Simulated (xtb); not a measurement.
**C2HBrClF (SMILES F/C(Br)=C/Cl): GFN1-xTB**

What is the vertical singlet–triplet gap of C2HBrClF at GFN1-xTB? 

Program for the calculation: xtb 6.7.1.

18 further runs of the same task are left out: 18 set aside as unsound or not needed.

## 1. Starting point

The species is C2HBrClF (6 atoms), meant as a singlet with charge 0. SMILES: `F/C(Br)=C/Cl`. Geometry: relaxed at GFN2-xTB.

Bond lengths: F1–C2 1.332 Å, C2–Br3 1.877 Å, C2–C4 1.328 Å, C4–Cl5 1.705 Å, C4–H6 1.079 Å. Angles: F1–C2–Br3 113.2°, F1–C2–C4 121.0°, Br3–C2–C4 125.8°, C2–C4–Cl5 122.5°, C2–C4–H6 120.9°, Cl5–C4–H6 116.6°.

## 2. Energy and gradient at GFN1-xTB

Contents of struc.xyz:

```xyz
6

F     -0.37256000    -1.32405000     1.20800000
C      0.19036000    -0.51009000     0.31575000
Br     1.95682000    -0.98466000    -0.10640000
C     -0.47999000     0.51780000    -0.19118000
Cl     0.20284000     1.58285000    -1.33452000
H     -1.49747000     0.71814000     0.10835000
```

The run is started by

```
$ xtb struc.xyz --gfn 1 --json --grad -c 0 > out.txt 2> xtb.err
```

Standard output:

```text
* xtb version 6.7.1
[...]
          :  # basis functions                  34          :
[...]
          :  # electrons                        30          :
[...]
          :  Hamiltonian                  GFN1-xTB          :
[...]
          :  net charge                          0          :
          :  unpaired electrons                  0          :
[...]
   *** convergence criteria satisfied after 10 iterations ***
[...]
         ::                     SUMMARY                     ::
         :::::::::::::::::::::::::::::::::::::::::::::::::::::
         :: total energy             -18.004436288448 Eh    ::
         :: gradient norm              0.013852068166 Eh/a0 ::
         :: HOMO-LUMO gap              4.149376599992 eV    ::
         ::.................................................::
         :: SCC energy               -18.100371016970 Eh    ::
         :: -> electrostatic           0.019137901826 Eh    ::
         :: repulsion energy           0.098236542356 Eh    ::
         :: dispersion energy         -0.002301813834 Eh    ::
         :: halogen bond corr.         0.000000000000 Eh    ::
         :: add. restraining           0.000000000000 Eh    ::
         :: total charge              -0.000000000000 e     ::
         :::::::::::::::::::::::::::::::::::::::::::::::::::::
[...]
        15        2.0000           -0.4293939             -11.6844 (HOMO)
        16                         -0.2769071              -7.5350 (LUMO)
[...]
     #   Z sym  total        # sym  WBO       # sym  WBO       # sym  WBO
 ---------------------------------------------------------------------------
     1   9 F    1.111 --     2 C    0.965
     2   6 C    3.850 --     4 C    1.796     3 Br   1.009     1 F    0.965
     3  35 Br   1.176 --     2 C    1.009
     4   6 C    3.938 --     2 C    1.796     5 Cl   1.024     6 H    0.964
     5  17 Cl   1.163 --     4 C    1.024
     6   1 H    1.004 --     4 C    0.964
 ---------------------------------------------------------------------------
[...]
          | TOTAL ENERGY              -18.004436288448 Eh   |
          | GRADIENT NORM               0.013852068166 Eh/α |
          | HOMO-LUMO GAP               4.149376599992 eV   |
           -------------------------------------------------
[...]
```

Standard error:

```text
normal termination of xtb
```

Wall time 0.047 s (1 thread of AMD EPYC 7R13 (Zen 3), shared host).

## 3. The triplet

Contents of geom.xyz:

```xyz
6

F     -0.37256    -1.32405     1.20800
C      0.19036    -0.51009     0.31575
Br     1.95682    -0.98466    -0.10640
C     -0.47999     0.51780    -0.19118
Cl     0.20284     1.58285    -1.33452
H     -1.49747     0.71814     0.10835
```

The run is started by

```
$ xtb geom.xyz --grad --gfn 1 -c 0 --uhf 2 --parallel 1 | tee xtb.out
```

Standard output:

```text
* xtb version 6.7.1
[...]
          :  # basis functions                  34          :
[...]
          :  # electrons                        30          :
[...]
          :  Hamiltonian                  GFN1-xTB          :
[...]
          :  net charge                          0          :
          :  unpaired electrons                  2          :
[...]
   *** convergence criteria satisfied after 16 iterations ***
[...]
         ::                     SUMMARY                     ::
         :::::::::::::::::::::::::::::::::::::::::::::::::::::
         :: total energy             -17.849188189281 Eh    ::
         :: gradient norm              0.231449586254 Eh/a0 ::
         :: HOMO-LUMO gap              0.379219406215 eV    ::
         ::.................................................::
         :: SCC energy               -17.945122917803 Eh    ::
         :: -> electrostatic           0.015041666010 Eh    ::
         :: repulsion energy           0.098236542356 Eh    ::
         :: dispersion energy         -0.002301813834 Eh    ::
         :: halogen bond corr.         0.000000000000 Eh    ::
         :: add. restraining           0.000000000000 Eh    ::
         :: total charge               0.000000000000 e     ::
         :::::::::::::::::::::::::::::::::::::::::::::::::::::
[...]
        16        0.9993           -0.2627028              -7.1485 (HOMO)
        17        0.0007           -0.2487667              -6.7693 (LUMO)
[...]
     #   Z sym  total        # sym  WBO       # sym  WBO       # sym  WBO
 ---------------------------------------------------------------------------
     1   9 F    1.136 --     2 C    1.005
     2   6 C    3.455 --     3 Br   1.304     4 C    1.104     1 F    1.005
     3  35 Br   1.577 --     2 C    1.304
     4   6 C    3.442 --     5 Cl   1.279     2 C    1.104     6 H    0.966
     5  17 Cl   1.444 --     4 C    1.279
     6   1 H    1.005 --     4 C    0.966
 ---------------------------------------------------------------------------
[...]
          | TOTAL ENERGY              -17.849188189281 Eh   |
          | GRADIENT NORM               0.231449586254 Eh/α |
          | HOMO-LUMO GAP               0.379219406215 eV   |
           -------------------------------------------------
[...]
```

Standard error:

```text
normal termination of xtb
```

It took 0.048 s on 1 thread of AMD EPYC 7R13 (Zen 3), shared host.

## 4. Results

At GFN1-xTB:

```
                                        quantity         value
                           singlet: total energy  -18.00444 Eh
                          singlet: dipole moment        1.18 D
                            singlet: HOMO energy     -11.68 eV
                            singlet: LUMO energy      -7.54 eV
                          singlet: HOMO–LUMO gap       4.15 eV
                      singlet: dispersion energy  -6.04 kJ/mol
               singlet: largest force on an atom    0.394 eV/Å
                           triplet: total energy  -17.84919 Eh
                          triplet: dipole moment        1.50 D
            triplet: HOMO energy (partly filled)      -7.15 eV
                            triplet: LUMO energy      -6.77 eV
                      triplet: dispersion energy  -6.04 kJ/mol
               triplet: largest force on an atom    8.511 eV/Å
vertical energy of the triplet above the singlet      4.225 eV
```

**Reading.** The method runs without spin polarisation, so open shells lack the exchange term that lowers high spin: such gaps come out too high and can have the wrong sign. The largest force (singlet) is 0.39 eV/Å: the shape isn't a stationary point for this species at this level. At this shape the triplet lies 4.22 eV (97 kcal/mol) above the singlet. Mulliken charges (singlet) run from -0.23 on F1 to +0.28 on C2. Mulliken charges (triplet) run from -0.23 on F1 to +0.23 on C2.
